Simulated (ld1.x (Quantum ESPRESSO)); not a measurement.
**Sr: generating and testing a PAW potential**

Aim: build the potential from the settings below, then test how well it stands in for the atom: other configurations, scattering, ghost states and the plane-wave cutoff that it needs.

Program: ld1.x (Quantum ESPRESSO) 7.5. Reference atom: PBE, scalar-relativistic, spherical and spin-unpolarised. All values are calculated.

## 1. The atom and the settings

Typed settings, in words:

```
element                 : strontium (Sr, Z = 38)
type                    : PAW
frozen core             : [Ar] 3d10
valence charge          : 10
reference configuration : 4s2 4p6 4d0 5s2 5p0
partial waves           : 4s (bound): rcut 1.75, rcutus 1.95 bohr; 5s (bound): rcut 1.75, rcutus 1.95 bohr; 4p (bound): rcut 2.85, rcutus 3.30 bohr; 5p (bound, empty): rcut 2.85, rcutus 3.30 bohr; 4d (bound, empty): rcut 2.70, rcutus 3.05 bohr; 4d channel at 1.9 Ry: rcut 2.70, rcutus 3.05 bohr; 4f channel at -0.15 Ry: rcut 3.35, rcutus 3.60 bohr; 4f channel at 0.9 Ry: rcut 3.35, rcutus 3.60 bohr
local potential         : all-electron potential smoothed inside 1.45 bohr (lloc = -1)
core correction         : not asked for
augmentation charge     : BESSEL, radius 1.65 bohr
```

The outer shells as boxes (Hund's rule for the drawing; the calculation is spin-unpolarised):

```
[Ar] core
3d [↑↓][↑↓][↑↓][↑↓][↑↓]
4s [↑↓]
4p [↑↓][↑↓][↑↓]
4d [  ][  ][  ][  ][  ]
5s [↑↓]
5p [  ][  ][  ]
```

An earlier all-electron run gives the scale for the radii.

All-electron outer shells of the reference configuration (PBE, scalar-relativistic, ld1.x):

```
shell  level (eV)  outermost node (bohr)  outermost maximum (bohr)
   3p     -256.15                   0.19                      0.43
   3d     -128.02                      –                      0.38
   4s      -40.90                   0.59                      1.19
   4p      -22.82                   0.61                      1.33
   5s       -3.53                   1.65                      3.72
   5p       -1.28                   1.96                      4.83
   4d       -1.28                   0.65                      2.12
```

## 2. The generation run

The input, Sr.in:

```
 &input
   title='Sr', zed=38., rel=1, dft='PBE', iswitch=3,
   config='[Kr] 4d0 4f-2 5s2 5p0',
   nld=4, rlderiv=3.90, eminld=-5.0, emaxld=5.0, deld=0.02
 /
 &inputp
   pseudotype=3, lpaw=.true., tm=.true., lloc=-1, rcloc=1.45,
   nlcc=.false.,
   which_augfun='BESSEL', rmatch_augfun=1.65,
   file_pseudopw='Sr.UPF', file_wfcaegen='ae.wfc', file_wfcncgen='nc.wfc', file_beta='beta', file_chi='chi', file_wfcusgen='us.wfc'
 /
8
4S  1  0   2.00   0.00  1.75  1.95  0.0
5S  2  0   2.00   0.00  1.75  1.95  0.0
4P  2  1   6.00   0.00  2.85  3.30  0.0
5P  3  1   0.00   0.00  2.85  3.30  0.0
4D  3  2   0.00   0.00  2.70  3.05  0.0
4D  3  2   0.00   1.90  2.70  3.05  0.0
4F  4  3  -2.00  -0.15  3.35  3.60  0.0
4F  4  3  -2.00   0.90  3.35  3.60  0.0
 &test
   configts(1)='4s2 4p6 4d0 5s2 5p0'
 /
```

Command:

```
$ ld1.x < Sr.in > Sr.out
```

What the program wrote to Sr.out (without the banner and most projector matrices):

```text
     Program LD1 v.7.5
     --------------------------- All-electron run ----------------------------

     Sr
     scalar relativistic calculation

     atomic number is 38.00
     dft =PBE   lsd =0 sic =0 latt =0  beta=0.20 tr2=1.0E-14
     Exchange-correlation= PBE
                           (   1   4   3   4   0   0   0)
     mesh =1221 r(mesh) = 100.72700 a.u. xmin = -7.00 dx = 0.01250
     1 Ry =  13.60569312 eV, c = 137.03599908

     n l     nl                  e(Ry)          e(Ha)          e(eV)
     1 0     1S 1( 2.00)     -1171.3786      -585.6893    -15937.4181
     2 0     2S 1( 2.00)      -158.6122       -79.3061     -2158.0285
     2 1     2P 1( 6.00)      -140.9331       -70.4665     -1917.4921
     3 0     3S 1( 2.00)       -24.5324       -12.2662      -333.7798
     3 1     3P 1( 6.00)       -18.8270        -9.4135      -256.1538
     4 0     4S 1( 2.00)        -3.0061        -1.5030       -40.9001
     4 1     4P 1( 6.00)        -1.6774        -0.8387       -22.8219
     3 2     3D 1(10.00)        -9.4090        -4.7045      -128.0157
     4 2     4D 1( 0.00)        -0.0942        -0.0471        -1.2814
     5 0     5S 1( 2.00)        -0.2592        -0.1296        -3.5260
     5 1     5P 1( 0.00)        -0.0944        -0.0472        -1.2843

     final scf error:  6.2E-15 reached in  32 iterations

     Etot =   -6358.990249 Ry,   -3179.495124 Ha,  -86518.469900 eV

     Ekin =    6521.055645 Ry,    3260.527822 Ha,   88723.481941 eV
     Encl =  -15314.343636 Ry,   -7657.171818 Ha, -208362.259894 eV
     Eh   =    2644.142363 Ry,    1322.071181 Ha,   35975.389561 eV
     Exc  =    -209.844620 Ry,    -104.922310 Ha,   -2855.081508 eV

     normalization and overlap integrals

     s(1S/1S) =  1.000000  <r> =   0.0392  <r2> =    0.0021  r(max) =   0.0257
     s(2S/2S) =  1.000000  <r> =   0.1725  <r2> =    0.0351  r(max) =   0.1459
     s(2P/2P) =  1.000000  <r> =   0.1504  <r2> =    0.0277  r(max) =   0.1165
     s(3S/3S) =  1.000000  <r> =   0.4920  <r2> =    0.2779  r(max) =   0.4382
     s(3P/3P) =  1.000000  <r> =   0.4985  <r2> =    0.2901  r(max) =   0.4328
     s(4S/4S) =  1.000000  <r> =   1.3570  <r2> =    2.0936  r(max) =   1.1911
     s(4P/4P) =  1.000000  <r> =   1.5674  <r2> =    2.8342  r(max) =   1.3330
     s(3D/3D) =  1.000000  <r> =   0.4983  <r2> =    0.3028  r(max) =   0.3772
     s(4D/4D) =  1.000000  <r> =   3.5366  <r2> =   16.3130  r(max) =   2.1168
     s(5S/5S) =  1.000000  <r> =   4.3329  <r2> =   21.4037  r(max) =   3.7151
     s(5P/5P) =  1.000000  <r> =   5.9219  <r2> =   40.4549  r(max) =   4.8303

     ------------------------ End of All-electron run ------------------------

     --------------------- Generating PAW atomic setup --------------------

      Generating local potential from pseudized AE potential:
      Matching radius rcloc =   1.4500

      Local pseudo, rcloc= 1.437 Estimated cut-off energy=    11.89 Ry

      Computing core charge for PAW:

       r > 0.88 : true rho core
       r < 0.88 : rho core = a sin(br)/r    a=  15.76  b=   3.07

      Integrated core pseudo-charge :   5.81
      Wfc-us  4S rcutus= 1.939  Estimated cut-off energy=    14.03 Ry
      Wfc-us  5S rcutus= 1.939  Estimated cut-off energy=    27.03 Ry
      Wfc-us  4P rcutus= 3.279  Estimated cut-off energy=     8.22 Ry
      Wfc-us  5P rcutus= 3.279  Estimated cut-off energy=    15.52 Ry
      Wfc-us  4D rcutus= 3.042  Estimated cut-off energy=    12.19 Ry
      Wfc-us  4D rcutus= 3.042  Estimated cut-off energy=    11.08 Ry
      Wfc-us  4F rcutus= 3.623  Estimated cut-off energy=    10.52 Ry
      Wfc-us  4F rcutus= 3.623  Estimated cut-off energy=    11.59 Ry

     Required augmentation: BESSEL   radius:    1.650000
     Suggested rho cutoff for augmentation:  55.48 Ry

     Estimated PAW energy = -260.130990 Ryd

     The PAW screened D coefficients
     8.91114     2.95443     0.00000     0.00000     0.00000     0.00000
     0.00000     0.00000
     2.95443     0.97746     0.00000     0.00000     0.00000     0.00000
     0.00000     0.00000
     0.00000     0.00000    -0.99224     0.85422     0.00000     0.00000
     0.00000     0.00000
     0.00000     0.00000     0.85422     1.18613     0.00000     0.00000
     0.00000     0.00000
     0.00000     0.00000     0.00000     0.00000    -0.01653     0.04171
     0.00000     0.00000
     0.00000     0.00000     0.00000     0.00000     0.04171     0.32538
     0.00000     0.00000
     0.00000     0.00000     0.00000     0.00000     0.00000     0.00000
    -0.00148    -0.00290
     0.00000     0.00000     0.00000     0.00000     0.00000     0.00000
    -0.00290     0.00833

     The PAW descreened D coefficients (US)
     3.59877     1.03110     0.00000     0.00000     0.00000     0.00000
     0.00000     0.00000
     1.03110     0.28963     0.00000     0.00000     0.00000     0.00000
     0.00000     0.00000
     0.00000     0.00000     8.52942    -1.89907     0.00000     0.00000
     0.00000     0.00000
     0.00000     0.00000    -1.89907    -4.19716     0.00000     0.00000
     0.00000     0.00000
     0.00000     0.00000     0.00000     0.00000     1.58744     2.41868
     0.00000     0.00000
     0.00000     0.00000     0.00000     0.00000     2.41868     2.62000
     0.00000     0.00000
     0.00000     0.00000     0.00000     0.00000     0.00000     0.00000
     0.00797     0.09781
     0.00000     0.00000     0.00000     0.00000     0.00000     0.00000
     0.09781     0.29729

     ------------------- End of pseudopotential generation -------------------

     [... the all-electron block is printed once more ...]


     Computing logarithmic derivative in   3.88135
     Computing logarithmic derivative in   3.88135
     Computing the partial wave expansion
     R is outside the sphere for l=    0 j= 0.00
     R is outside the sphere for l=    0 j= 0.00
     R is outside the sphere for l=    1 j= 0.00
     R is outside the sphere for l=    1 j= 0.00
     R is outside the sphere for l=    2 j= 0.00
     R is outside the sphere for l=    2 j= 0.00
     R is outside the sphere for l=    3 j= 0.00
     R is outside the sphere for l=    3 j= 0.00

     ---------------------- Testing the pseudopotential ----------------------

     Sr
     scalar relativistic calculation

     atomic number is 38.00   valence charge is 10.00
     dft = SLA  PW   PBX  PBC   lsd =0 sic =0 latt =0  beta=0.20 tr2=1.0E-14
     mesh =1221 r(mesh) = 100.72700 xmin = -7.00 dx = 0.01250

     n l     nl             e AE (Ry)        e PS (Ry)    De AE-PS (Ry)
     1 0     4S   1( 2.00)       -3.00610       -3.00608       -0.00002
     2 1     4P   1( 6.00)       -1.67738       -1.67736       -0.00002
     3 2     4D   1( 0.00)       -0.09418       -0.09417       -0.00001
     2 0     5S   1( 2.00)       -0.25916       -0.25915       -0.00001
     3 1     5P   1( 0.00)       -0.09440       -0.09440        0.00000

     eps = 2.6E-15  iter =  8

     Etot =   -6358.990249 Ry,   -3179.495124 Ha,  -86518.469900 eV
     Etotps =  -260.130970 Ry,    -130.065485 Ha,   -3539.262154 eV

     Ekin =      93.481334 Ry,      46.740667 Ha,    1271.878345 eV
     Encl =    -191.221425 Ry,     -95.610712 Ha,   -2601.700027 eV
     Ehrt =      47.453801 Ry,      23.726900 Ha,     645.641848 eV
     Ecxc =    -209.844680 Ry,    -104.922340 Ha,   -2855.082321 eV

     ---------------------- End of pseudopotential test ----------------------
```

Run time: 2.9 s. Hardware: 1 thread of Neoverse-V1, shared host. (Generation and the later configuration tests together.)

All-electron and pseudo partial waves u(r) = r·R(r), from the program's wave files:

```
r (bohr)    5s AE    5s PS    5p AE    5p PS
   0.180  -0.0335  -0.1410   0.0006   0.0333
   0.360   0.1447  -0.2594  -0.1011   0.1267
   0.540   0.0376  -0.3379  -0.0362   0.2612
   0.720  -0.1271  -0.3681   0.0681   0.4101
   0.900  -0.2246  -0.3511   0.1441   0.5441
   1.080  -0.2407  -0.2955   0.1785   0.6376
   1.260  -0.1956  -0.2136   0.1766   0.6733
   1.440  -0.1143  -0.1176   0.1486   0.6454
   1.620  -0.0170  -0.0168   0.1043   0.5597
   1.800   0.0825   0.0826   0.0512   0.4318
   1.980   0.1760   0.1760  -0.0053   0.2820
   2.160   0.2591   0.2591  -0.0616   0.1314
   2.340   0.3301   0.3301  -0.1156  -0.0031
   2.520   0.3889   0.3889  -0.1662  -0.1117
   2.700   0.4360   0.4360  -0.2125  -0.1924
   2.880   0.4726   0.4726  -0.2545  -0.2498
   3.060   0.4999   0.4999  -0.2922  -0.2918
   3.240   0.5193   0.5193  -0.3256  -0.3256
   3.420   0.5314   0.5314  -0.3548  -0.3548
   3.600   0.5372   0.5372  -0.3799  -0.3799
   3.780   0.5376   0.5376  -0.4009  -0.4009
   3.960   0.5331   0.5331  -0.4181  -0.4181
   4.140   0.5246   0.5246  -0.4316  -0.4316
   4.320   0.5126   0.5126  -0.4416  -0.4416
   4.500   0.4978   0.4978  -0.4483  -0.4483
   4.680   0.4809   0.4809  -0.4521  -0.4521
```

## 3. Configuration tests

The input, Sr.test.in:

```
 &input
   title='Sr', zed=38., rel=1, dft='PBE', iswitch=2,
   config='[Kr] 4d0 4f-2 5s2 5p0'
 /
 &test
   file_pseudo='Sr.UPF', nconf=8,
   configts(1)='4s2 4p6 4d0 5s2 5p0',
   configts(2)='4s2 4p6 4d0 5s1 5p0',
   configts(3)='4s2 4p6 4d0 5s0 5p0',
   configts(4)='4s2 4p6 4d0 5s1.5 5p0',
   configts(5)='4s2 4p6 4d0 5s0 5p2',
   configts(6)='4s2 4p6 4d1 5s1 5p0',
   configts(7)='4s2 4p6 4d0 5s0 5p1',
   configts(8)='4s2 4p5 4d0 5s2 5p0'
 /
```

Command:

```
$ ld1.x < Sr.test.in > Sr.test.out
```

Sr.test.out, the pseudopotential blocks, each with the warnings that came before it:

```text
     ---------------------- Testing the pseudopotential ----------------------

     Sr
     scalar relativistic calculation

     atomic number is 38.00   valence charge is 10.00
     dft =SLA  PW   PBX  PBC   lsd =0 sic =0 latt =0  beta=0.20 tr2=1.0E-14
     mesh =1221 r(mesh) = 100.72700 xmin = -7.00 dx = 0.01250

     n l     nl             e AE (Ry)        e PS (Ry)    De AE-PS (Ry)
     1 0     4S   1( 2.00)       -3.00610       -3.00608       -0.00002
     2 1     4P   1( 6.00)       -1.67738       -1.67736       -0.00002
     3 2     4D   1( 0.00)       -0.09418       -0.09417       -0.00001
     2 0     5S   1( 2.00)       -0.25916       -0.25915       -0.00001
     3 1     5P   1( 0.00)       -0.09440       -0.09440        0.00000

     eps = 2.6E-15  iter =  8

     Etot =   -6358.990249 Ry,   -3179.495124 Ha,  -86518.469900 eV
     Etotps =  -260.130970 Ry,    -130.065485 Ha,   -3539.262154 eV

     Ekin =      93.481334 Ry,      46.740667 Ha,    1271.878344 eV
     Encl =    -191.221425 Ry,     -95.610712 Ha,   -2601.700025 eV
     Ehrt =      47.453801 Ry,      23.726900 Ha,     645.641848 eV
     Ecxc =    -209.844680 Ry,    -104.922340 Ha,   -2855.082321 eV

     ---------------------- End of pseudopotential test ----------------------

     ---------------------- Testing the pseudopotential ----------------------

     Sr
     scalar relativistic calculation

     atomic number is 38.00   valence charge is 10.00
     dft =SLA  PW   PBX  PBC   lsd =0 sic =0 latt =0  beta=0.20 tr2=1.0E-14
     mesh =1221 r(mesh) = 100.72700 xmin = -7.00 dx = 0.01250

     n l     nl             e AE (Ry)        e PS (Ry)    De AE-PS (Ry)
     1 0     4S   1( 2.00)       -3.47143       -3.46012       -0.01131  !
     2 1     4P   1( 6.00)       -2.13981       -2.13175       -0.00806  !
     3 2     4D   1( 0.00)       -0.49904       -0.49577       -0.00327
     2 0     5S   1( 1.00)       -0.61357       -0.61257       -0.00100
     3 1     5P   1( 0.00)       -0.39857       -0.40009        0.00153

     eps = 5.4E-15  iter = 18

     Etot =   -6358.557701 Ry,   -3179.278851 Ha,  -86512.584789 eV
     Etotps =  -259.698798 Ry,    -129.849399 Ha,   -3533.382147 eV
     dEtot_ae =       0.432548 Ry
     dEtot_ps =       0.432173 Ry,   Delta E=       0.000375 Ry

     Ekin =      93.582902 Ry,      46.791451 Ha,    1273.260243 eV
     Encl =    -186.900160 Ry,     -93.450080 Ha,   -2542.906223 eV
     Ehrt =      43.209769 Ry,      21.604885 Ha,     587.898857 eV
     Ecxc =    -209.591308 Ry,    -104.795654 Ha,   -2851.635025 eV

     ---------------------- End of pseudopotential test ----------------------

     Warning: n=2, l=1 expected 0 nodes, found 1
     ---------------------- Testing the pseudopotential ----------------------

     Sr
     scalar relativistic calculation

     atomic number is 38.00   valence charge is 10.00
     dft =SLA  PW   PBX  PBC   lsd =0 sic =0 latt =0  beta=0.20 tr2=1.0E-14
     mesh =1221 r(mesh) = 100.72700 xmin = -7.00 dx = 0.01250

     n l     nl             e AE (Ry)        e PS (Ry)    De AE-PS (Ry)
     1 0     4S   1( 2.00)       -4.02216       -3.99606       -0.02609  !
     2 1     4P   1( 6.00)       -2.68392       -2.66485       -0.01908  !
     3 2     4D   1( 0.00)       -0.97686       -0.96822       -0.00865  !
     2 0     5S   1( 0.00)       -0.99935       -0.99736       -0.00199
     3 1     5P   1( 0.00)       -0.72096       -0.74512        0.02416  !

     eps = 7.6E-17  iter = 20

     Etot =   -6357.748724 Ry,   -3178.874362 Ha,  -86501.578090 eV
     Etotps =  -258.891447 Ry,    -129.445723 Ha,   -3522.397575 eV
     dEtot_ae =       1.241525 Ry
     dEtot_ps =       1.239524 Ry,   Delta E=       0.002001 Ry

     Ekin =      93.385201 Ry,      46.692601 Ha,    1270.570389 eV
     Encl =    -181.615059 Ry,     -90.807530 Ha,   -2470.998760 eV
     Ehrt =      38.671369 Ry,      19.335685 Ha,     526.150785 eV
     Ecxc =    -209.332958 Ry,    -104.666479 Ha,   -2848.119988 eV

     ---------------------- End of pseudopotential test ----------------------

     ---------------------- Testing the pseudopotential ----------------------

     Sr
     scalar relativistic calculation

     atomic number is 38.00   valence charge is 10.00
     dft =SLA  PW   PBX  PBC   lsd =0 sic =0 latt =0  beta=0.20 tr2=1.0E-14
     mesh =1221 r(mesh) = 100.72700 xmin = -7.00 dx = 0.01250

     n l     nl             e AE (Ry)        e PS (Ry)    De AE-PS (Ry)
     1 0     4S   1( 2.00)       -3.22695       -3.22193       -0.00503  !
     2 1     4P   1( 6.00)       -1.89714       -1.89361       -0.00353
     3 2     4D   1( 0.00)       -0.28596       -0.28474       -0.00122
     2 0     5S   1( 1.50)       -0.43071       -0.43038       -0.00033
     3 1     5P   1( 0.00)       -0.24050       -0.24049       -0.00002

     eps = 6.4E-16  iter = 22

     Etot =   -6358.818329 Ry,   -3179.409165 Ha,  -86516.130813 eV
     Etotps =  -259.959121 Ry,    -129.979560 Ha,   -3536.924019 eV
     dEtot_ae =       0.171920 Ry
     dEtot_ps =       0.171850 Ry,   Delta E=       0.000070 Ry

     Ekin =      93.556937 Ry,      46.778468 Ha,    1272.906972 eV
     Encl =    -189.180203 Ry,     -94.590102 Ha,   -2573.927789 eV
     Ehrt =      45.384504 Ry,      22.692252 Ha,     617.487632 eV
     Ecxc =    -209.720358 Ry,    -104.860179 Ha,   -2853.390835 eV

     ---------------------- End of pseudopotential test ----------------------
```

4 tests gave no usable energy difference (4s2 4p6 4d0 5s0 5p2; 4s2 4p6 4d1 5s1 5p0; 4s2 4p6 4d0 5s0 5p1; 4s2 4p5 4d0 5s2 5p0); the test run stopped with "negative rho".

The tests as a table, with energies relative to 4s2 4p6 4d0 5s2 5p0. A star marks tests that logged a warning. The frozen-core shift comes from a second all-electron run, not shown, with the core orbitals held at their reference shape; it is that run's ΔE less the relaxed one.

```csv
valence configuration,charge,ΔE all-electron (eV),error AE − PS (meV),frozen-core shift (meV)
4s2 4p6 4d0 5s1 5p0,+1,5.885,+5.1,+0.2
4s2 4p6 4d0 5s0 5p0 *,+2,16.892,+27,+1.0
4s2 4p6 4d0 5s1.5 5p0,+0.5,2.339,+1.0,+0.1
```

## 4. Does it scatter like the atom?

Taken from the files of the generation run. The phase is arctan(r·u′/u) with u = r·R, unwrapped, with energies in Ry. A pole is an energy at which the radial function vanishes at the test radius. The pseudo phase is shifted by a multiple of π to meet the all-electron one at the reference energy. Levels narrower than the energy grid can be missing from the poles. Left out: p, where the overlap operator is not positive , so their phases aren't trusted. The last column is the largest difference on the grid between −1 and +1 Ry.

| channel | radius (bohr) | reference (Ry) | poles AE | poles PS | window around the reference with phases within 0.05 rad (Ry) | largest difference near zero (rad) |
| --- | --- | --- | --- | --- | --- | --- |
| s | 3.88 | -0.26 | -3.01, 0.71, 4.70 | -3.01, 0.71, 4.05 | below 2.1 | 0.001 |
| d | 3.88 | -0.09 | 0.19, 2.74 | 0.19, 2.72 | below 3.7 | 0.009 |
| f | 3.88 | -0.15 | 1.75, 4.42 | 1.19, 1.86 | below 1.2 | 0.001 |

Phases (rad) along the scan:

```
E (Ry)    d AE    d PS    f AE    f PS
 -5.00   1.455   1.455   1.460   1.460
 -4.48   1.448   1.448   1.454   1.454
 -3.96   1.440   1.440   1.447   1.447
 -3.44   1.430   1.430   1.439   1.439
 -2.92   1.418   1.418   1.429   1.429
 -2.40   1.402   1.402   1.417   1.417
 -1.88   1.379   1.378   1.401   1.401
 -1.36   1.342   1.341   1.379   1.378
 -0.84   1.267   1.266   1.344   1.344
 -0.32   0.915   0.914   1.284   1.284
  0.20  -1.579  -1.580   1.142   1.142
  0.72  -1.914  -1.918   0.378   0.377
  1.24  -3.204  -3.222  -1.293  -4.357
  1.76  -4.446  -4.446  -1.574  -4.685
  2.28  -4.635  -4.636  -1.751  -4.807
  2.80  -4.720  -4.724  -2.534  -4.940
  3.32  -4.790  -4.806  -4.435  -5.295
  3.84  -4.887  -4.987  -4.628  -6.955
  4.36  -5.193  -7.171  -4.706  -7.558
  4.88  -7.219  -7.728  -4.766  -7.699
```

## 5. Cutoff and ghost test in a Bessel basis

This step uses the generator's waves and projectors in a separate script. Basis: spherical Bessel functions vanishing at 20 bohr, q² up to the cutoff; potential fixed at the reference.

No cutoffs are read. The overlap operator is not positive in p (lowest eigenvalue -1.250), so the test is not defined there. The ghost test is not conclusive.

## 6. Summary of results

```
                                                quantity                                                                             value
                                                 cutoffs                                                                    not determined
                                            bound ghosts                                                                    not determined
                            largest test error (AE − PS)  +27 meV, for 4s2 4p6 4d0 5s0 5p0 (this test logged a warning) (4 tests unsolved)
largest phase difference near zero energy, channels read                                                                         0.009 rad
         lowest eigenvalue of the overlap (Bessel basis)                                                                        -1.250 (p)
```

**Reading.** The overlap operator is not positive definite in p, so a plane-wave run would break down once the basis is large enough. The worst unpolarised test, 4s2 4p6 4d0 5s0 5p0, is off by 27 meV on 16.9 eV; by total energies transferability rates as fair where solved. Freezing the core alone would shift it much less, so the error comes from the pseudisation. The test run broke off, so later configurations gave nothing; the verdict rests on few tests. No cutoffs are read. Ghosts could not be judged. Near zero energy the phases of the channels with partial waves that could be evaluated agree within 0.009 rad. All of this concerns the isolated atom, not yet a solid.
